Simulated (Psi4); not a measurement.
# CHI3 (iodoform): TPSS/def2-SVP (core potential)

Aim: the vertical ionisation energy of CHI3 (iodoform) at TPSS/def2-SVP (core potential), from 2 runs. 

The calculation is run with Psi4 1.11.

**1. The system as given**

CHI3 has 5 atoms, charge 0, and is taken as a singlet. SMILES: `IC(I)I`. Geometry: relaxed at PBE0-D4/def2-TZVP.

Bond lengths: I1–C2 2.129 Å, C2–I3 2.129 Å, C2–I4 2.129 Å, C2–H5 1.083 Å. Angles: I1–C2–I3 112.7°, I1–C2–I4 112.7°, I3–C2–I4 112.7°, I1–C2–H5 106.0°, I3–C2–H5 106.0°, I4–C2–H5 106.0°.

**2. Energy and gradient at TPSS/def2-SVP (core potential)**

input.dat

```
memory 1600 mb

molecule m {
  I     -0.690200     1.377780     1.420020
  C      0.062300     0.080160    -0.090840
  I      1.554280    -1.251560     0.639420
  I     -1.484120    -0.923940    -1.155340
  H      0.557720     0.717560    -0.813260
  symmetry c1
  no_reorient
  no_com
}

set globals {
  basis def2-SVP
  reference rks
  puream true
  e_convergence 1e-09
  d_convergence 1e-08
  scf_type pk
  dft_radial_points 99
  dft_spherical_points 590
}

gradient("tpss")
print_variables()
```

Started as:

```console
$ psi4 -i input.dat -o output.dat -n 1
```

output.dat:

```text
[...]
    !!!  WARNING: ECP capability is in beta. Please check occupations closely.  !!!
[...]
  Running in c1 symmetry.
[...]
  Nuclear repulsion =  409.762913653154385
[...]
  Multiplicity = 1
[...]
  Nalpha       = 41
  Nbeta        = 41
[...]
    Number of basis functions: 97
[...]
   @RKS iter   1:  -931.12575568561681   -7.55131e+00   7.40588e-03 DIIS/ADIIS
[...]
   @RKS iter  11:  -931.42859813796929   -7.04858e-12   7.77101e-09 DIIS
[...]
    Orbital Energies [Eh]
    ---------------------
    Doubly Occupied:
       1A    -10.127764     2A     -6.662563     3A     -6.662561
       4A     -6.662561     5A     -4.724884     6A     -4.724883
       7A     -4.724883     8A     -4.706732     9A     -4.706731
      10A     -4.706730    11A     -4.706616    12A     -4.706615
      13A     -4.706615    14A     -1.839359    15A     -1.839151
      16A     -1.839150    17A     -1.834124    18A     -1.834123
      19A     -1.833994    20A     -1.833981    21A     -1.833915
      22A     -1.833914    23A     -1.819025    24A     -1.819019
      25A     -1.819018    26A     -1.819005    27A     -1.819004
      28A     -1.818997    29A     -0.756181    30A     -0.656949
      31A     -0.656949    32A     -0.565689    33A     -0.418507
      34A     -0.374270    35A     -0.374269    36A     -0.262868
[...]
  @RKS Final Energy:  -931.42859813796929
   => Energetics <=
    Nuclear Repulsion Energy =            409.7629136531543850
    One-Electron Energy =               -2422.8532344445616218
    Two-Electron Energy =                1153.7862047984092442
    DFT Exchange-Correlation Energy =     -72.1244821449712674
    Empirical Dispersion Energy =           0.0000000000000000
    VV10 Nonlocal Energy =                  0.0000000000000000
    Total Energy =                       -931.4285981379692885
[...]
 Multipole Moments:
 ------------------------------------------------------------------------------------
     Multipole            Electronic (a.u.)      Nuclear  (a.u.)        Total (a.u.)
 ------------------------------------------------------------------------------------
 L = 1.  Multiply by 2.5417464519 to convert [e a0] to [Debye]
 Dipole X            :         27.6403782          -27.5323270            0.1080512
 Dipole Y            :         35.5609191          -35.4219336            0.1389855
 Dipole Z            :        -40.3032370           40.1457198           -0.1575172
 Magnitude           :                                                    0.2362281
[...]
  -Total Gradient:
     Atom            X                  Y                   Z
    ------   -----------------  -----------------  -----------------
       1        0.004803680348    -0.010073304288    -0.009967508267
       2       -0.000030987901    -0.000030861821     0.000045276207
       3       -0.011292503110     0.008775900990    -0.004373785492
       4        0.010498411829     0.006436552922     0.008500737039
       5       -0.003976639176    -0.005113475424     0.005794829783
[...]
```

Wall time 29 s (1 thread of Intel Xeon 6975P-C (Granite Rapids), shared host); peak memory 0.75 GiB.

**3. The doublet cation: a single-point energy at UTPSS/def2-SVP (core potential)**

chi3.py

```python
import psi4

psi4.set_memory(1600000000)
psi4.set_num_threads(1)
psi4.core.set_output_file('run.log', False)

molecule = psi4.geometry("""
1 2
I     -0.690200     1.377780     1.420020
C      0.062300     0.080160    -0.090840
I      1.554280    -1.251560     0.639420
I     -1.484120    -0.923940    -1.155340
H      0.557720     0.717560    -0.813260
units angstrom
symmetry c1
""")

psi4.set_options({
    'basis': 'def2-SVP',
    'reference': 'uks',
    'puream': True,
    'e_convergence': 1e-09,
    'd_convergence': 1e-08,
    'scf_type': 'pk',
    'dft_radial_points': 99,
    'dft_spherical_points': 590,
    'maxiter': 100,
})

E, wfn = psi4.energy('tpss', molecule=molecule, return_wfn=True)
psi4.oeprop(wfn, 'MULLIKEN_CHARGES', 'DIPOLE', 'WIBERG_LOWDIN_INDICES')
print('E =', round(E, 9))
```

Started as:

```console
$ python chi3.py
```

run.log, cut to the lines that bear on the results:

```text
[...]
    !!!  WARNING: ECP capability is in beta. Please check occupations closely.  !!!
[...]
  Running in c1 symmetry.
[...]
  Nuclear repulsion =  409.762913653154385
[...]
  Multiplicity = 2
[...]
  Nalpha       = 41
  Nbeta        = 40
[...]
    Number of basis functions: 97
[...]
   @UKS iter   1:  -930.89392560823376   -7.36881e+00   6.50409e-03 ADIIS/DIIS
[...]
   @UKS iter  16:  -931.10931746165272   -8.52651e-12   5.57390e-09 DIIS
[...]
   @S^2 Observed:                7.509793492E-01
[...]
  @UKS Final Energy:  -931.10931746165272
   => Energetics <=
    Nuclear Repulsion Energy =            409.7629136531543850
    One-Electron Energy =               -2406.3364971248338406
    Two-Electron Energy =                1137.2876188326031297
    DFT Exchange-Correlation Energy =     -71.8233528225763109
    Empirical Dispersion Energy =           0.0000000000000000
    VV10 Nonlocal Energy =                  0.0000000000000000
    Total Energy =                       -931.1093174616527222
[...]
 Multipole Moments:
 ------------------------------------------------------------------------------------
     Multipole            Electronic (a.u.)      Nuclear  (a.u.)        Total (a.u.)
 ------------------------------------------------------------------------------------
 L = 1.  Multiply by 2.5417464519 to convert [e a0] to [Debye]
 Dipole X            :         -2.8023753            2.9207425            0.1183672
 Dipole Y            :         -3.6055408            3.7577919            0.1522512
 Dipole Z            :          4.0862907           -4.2588626           -0.1725719
 Magnitude           :                                                    0.2587900
[...]
  Mulliken Charges: (a.u.)
   Center  Symbol    Alpha    Beta     Spin     Total
       1     I    12.44961 12.10438  0.34523  0.44602
       2     C     3.26390  3.29955 -0.03565 -0.56346
       3     I    12.44961 12.10437  0.34524  0.44602
       4     I    12.44961 12.10437  0.34524  0.44601
       5     H     0.38726  0.38733 -0.00006  0.22541
   Total alpha = 41.00000, Total beta = 40.00000, Total charge =  1.00000
  Wiberg Bond Indices using Orthogonal Lowdin Orbitals:
  Total Bond Index:
[...]
```

The script printed:

```text
E = -931.109317462
```

It took 35 s on 1 thread of Intel Xeon 6975P-C (Granite Rapids), shared host; peak memory 0.76 GiB.

**4. Results**

At TPSS/def2-SVP (core potential):

| quantity | value |
| --- | --- |
| singlet CHI3: total energy | -931.42860 Eh |
| singlet CHI3: dipole moment | 0.60 D |
| singlet CHI3: HOMO energy | -6.14 eV |
| singlet CHI3: LUMO energy | -3.34 eV |
| singlet CHI3: HOMO–LUMO gap | 2.80 eV |
| singlet CHI3: largest force on an atom | 0.769 eV/Å |
| doublet cation: total energy | -931.10932 Eh |
| doublet cation: HOMO energy (highest over α and β) | -11.61 eV |
| doublet cation: LUMO energy (lowest over α and β) | -11.24 eV |
| doublet cation: ⟨S²⟩ | 0.751 |
| vertical ionisation energy (to the doublet cation) | 8.688 eV |

**Reading.** The vertical ionisation energy comes to 8.69 eV (200 kcal/mol). The largest force (singlet CHI3) is 0.77 eV/Å: the shape isn't a stationary point for this species at this level. −ε(HOMO) before ionisation, 6.14 eV, is 2.54 eV below this ionisation energy.
